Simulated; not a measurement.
# CH5BOSi: rigid torsion scan from a Python script

The task is a rigid torsion scan, for CH5BOSi. SMILES: BC1O[SiH2]1.

Program: an electronic-structure code, driven from Python. Level of theory: B3LYP/def2-SVP. These are calculated values, not measurements.

## Step 1: Starting point

Bond lengths: B1–C2 1.522 Å, C2–O3 1.378 Å, C2–Si4 1.825 Å, O3–Si4 1.763 Å, B1–H5 1.241 Å, B1–H6 1.192 Å, C2–H7 1.139 Å, Si4–H8 1.500 Å, Si4–H9 1.411 Å. Angles (14 of 16 angles, heavy atoms first): B1–C2–O3 110.1°, B1–C2–Si4 116.7°, O3–C2–Si4 65.1°, C2–O3–Si4 69.8°, C2–Si4–O3 45.1°, B1–C2–H7 121.7°, O3–C2–H7 112.5°, Si4–C2–H7 116.4°, C2–B1–H5 120.5°, C2–B1–H6 124.7°, C2–Si4–H8 115.0°, C2–Si4–H9 121.7°, O3–Si4–H8 104.4°, O3–Si4–H9 113.8°.

No structure file is read: the coordinates are typed or built in the script.

## Step 2: The script

Input file ch5bosi.py:

```python
# -*- coding: utf-8 -*-
"""Energy of CH5BOSi as one group turns about a bond."""

import warnings

import dft as az
from ase import Atoms

BASIS = "def2-SVP"
XC = "b3lyp"
FORCE_TOL = 0.02


def main():
    warnings.simplefilter("ignore", az.DeckWarning)

    atoms = Atoms(["B", "C", "O", "Si", "H", "H", "H", "H", "H"], positions=[
        [-0.8355, 1.18, 0.1118],
        [0.4879, 0.4515, -0.0712],
        [0.4573, -0.3061, -1.2221],
        [0.4756, -1.3541, 0.1961],
        [-1.2285, 1.9942, -0.7376],
        [-1.5385, 1.0808, 1.0692],
        [1.4862, 0.9791, 0.0778],
        [-0.8866, -1.9822, 0.2135],
        [1.6707, -2.0895, 0.3454],
    ])

    # relax first, so that the scan starts from a minimum
    first = (
        az.Crystal.molecule_from_ase(atoms).calculation()
        .basis(gaussian=BASIS)
        .functional(XC)
        .relax(force_tolerance=FORCE_TOL, max_steps=80)
    )
    atoms.positions = first.run().report["positions_ang"]

    start = atoms.get_dihedral(2, 1, 0, 4)
    energies = {}
    for turn in range(0, 360, 30):
        turned = atoms.copy()
        turned.set_dihedral(2, 1, 0, 4, start + turn, indices=[0, 4, 5])
        calc = az.Crystal.molecule_from_ase(turned).calculation().basis(gaussian=BASIS).functional(XC)
        energies[round((start + turn) % 360)] = calc.run().report["free_energy_ev"]
    floor = min(energies.values())
    print("dihedral O2-C1-B0-H4 (deg)   E - E(min) (kcal/mol)")
    for angle, e in sorted(energies.items()):
        print(f"{angle:8d} {23.060548 * (e - floor):14.3f}  " + "#" * int(30 * (e - floor) / max(max(energies.values()) - floor, 1e-9)))


if __name__ == "__main__":
    main()
```

## Step 3: What the engine is handed

The package turns the script's settings into the engine's input (first run):

```yaml
crystal:
  periodic: [false, false, false]
  atoms:
    - { symbol: B, position_ang: [-0.8355, 1.18, 0.1118] }
    - { symbol: C, position_ang: [0.4879, 0.4515, -0.0712] }
    - { symbol: O, position_ang: [0.4573, -0.3061, -1.2221] }
    - { symbol: Si, position_ang: [0.4756, -1.3541, 0.1961] }
    - { symbol: H, position_ang: [-1.2285, 1.9942, -0.7376] }
    - { symbol: H, position_ang: [-1.5385, 1.0808, 1.0692] }
    - { symbol: H, position_ang: [1.4862, 0.9791, 0.0778] }
    - { symbol: H, position_ang: [-0.8866, -1.9822, 0.2135] }
    - { symbol: H, position_ang: [1.6707, -2.0895, 0.3454] }
basis:
  gaussian:
    orbitals: def2-SVP
hamiltonian:
  xc: b3lyp
relax:
  f_tol: 0.02
  max_steps: 80
```

## Step 4: Launch

The run is started by

```
> python ch5bosi.py
```

The log of the run:

```text
dihedral O2-C1-B0-H4 (deg)   E - E(min) (kcal/mol)
      29          6.528  #####
      59         23.537  ###################
      89         36.724  #############################
     119         23.716  ###################
     149          6.935  #####
     179          0.534
     209          6.868  #####
     239         23.758  ###################
     269         37.081  ##############################
     299         23.818  ###################
     329          6.567  #####
     359          0.000
```

It took 78 s on 1 thread of Arm Neoverse V1, shared host; peak memory 0.23 GiB.

## Step 5: How the relaxation of run 0 went

The steps of the relaxation:

| step | E - E(step 1) (eV) | largest force component (eV/Å) |
| --- | --- | --- |
| 1 | 0.0000 | 1.9095 |
| 2 | -0.3109 | 1.2305 |
| 3 | -0.4719 | 0.6665 |
| 4 | -0.5975 | 0.6592 |
| 5 | -0.7240 | 0.6608 |
| 6 | -0.8197 | 0.6295 |
| 7 | -0.8995 | 0.2885 |
| 8 | -0.9407 | 0.2210 |
| 9 | -0.9571 | 0.4076 |
| 10 | -0.9646 | 0.2881 |
| 11 | -0.9691 | 0.1877 |
| 12 | -0.9736 | 0.1672 |
| 13 | -0.9751 | 0.0305 |
| 14 | -0.9751 | 0.0135 |

Step 1 is the start.

Before: Bond lengths: B1–C2 1.522 Å, C2–O3 1.378 Å, C2–Si4 1.825 Å, O3–Si4 1.763 Å, B1–H5 1.241 Å, B1–H6 1.192 Å, C2–H7 1.139 Å, Si4–H8 1.500 Å, Si4–H9 1.411 Å. Angles (14 of 16 angles, heavy atoms first): B1–C2–O3 110.1°, B1–C2–Si4 116.7°, O3–C2–Si4 65.1°, C2–O3–Si4 69.8°, C2–Si4–O3 45.1°, B1–C2–H7 121.7°, O3–C2–H7 112.5°, Si4–C2–H7 116.4°, C2–B1–H5 120.5°, C2–B1–H6 124.7°, C2–Si4–H8 115.0°, C2–Si4–H9 121.7°, O3–Si4–H8 104.4°, O3–Si4–H9 113.8°.

After: Bond lengths: B1–C2 1.505 Å, C2–O3 1.463 Å, C2–Si4 1.896 Å, O3–Si4 1.680 Å, B1–H5 1.207 Å, B1–H6 1.208 Å, C2–H7 1.100 Å, Si4–H8 1.476 Å, Si4–H9 1.479 Å. Angles (14 of 16 angles, heavy atoms first): B1–C2–O3 122.2°, B1–C2–Si4 100.9°, O3–C2–Si4 58.3°, C2–O3–Si4 73.9°, C2–Si4–O3 47.8°, B1–C2–H7 124.6°, O3–C2–H7 112.7°, Si4–C2–H7 113.8°, C2–B1–H5 120.7°, C2–B1–H6 118.5°, C2–Si4–H8 125.5°, C2–Si4–H9 116.7°, O3–Si4–H8 117.6°, O3–Si4–H9 117.3°.

Run 0 is this relaxation; the runs after it count from 1.

## Step 6: The runs side by side

The 12 runs, in the order started:

```csv
run,turn (°),energy from run 1 (eV),SCF cycles,CPU time (s)
1,0,0.0000,15,2
2,30,0.2831,17,2.3
3,60,1.0206,18,2.4
4,90,1.5925,15,2.1
5,120,1.0284,16,2
6,150,0.3007,15,2
7,180,0.0231,15,1.9
8,210,0.2978,15,2.1
9,240,1.0302,18,2.2
10,270,1.6080,15,2
11,300,1.0329,16,2
12,330,0.2848,15,1.9
```

## Step 7: What came out

```
              quantity     value
         runs compared        12
       range of energy  1.608 eV
lowest point, turn (°)         0
```

The lowest point lies at a turn of 0°, the highest 1.608 eV (155.1 kJ/mol) above it at 270°. The rest of the molecule is held rigid, so the true barrier is lower. Run 0: After 13 moves the largest shift is 1.266 Å, of atom 5 (H). So large a move can change the bonding: the results belong to the relaxed structure. The scan is rigid, so its barriers lie above those of a relaxed path; they are electronic energies in a modest basis. With rigid groups the curve can differ much from the relaxed barrier, and equivalent turns needn't return to the same energy. b3lyp holds the VWN-RPA fit, as in Gaussian; the form of ORCA and Turbomole is b3lyp5.
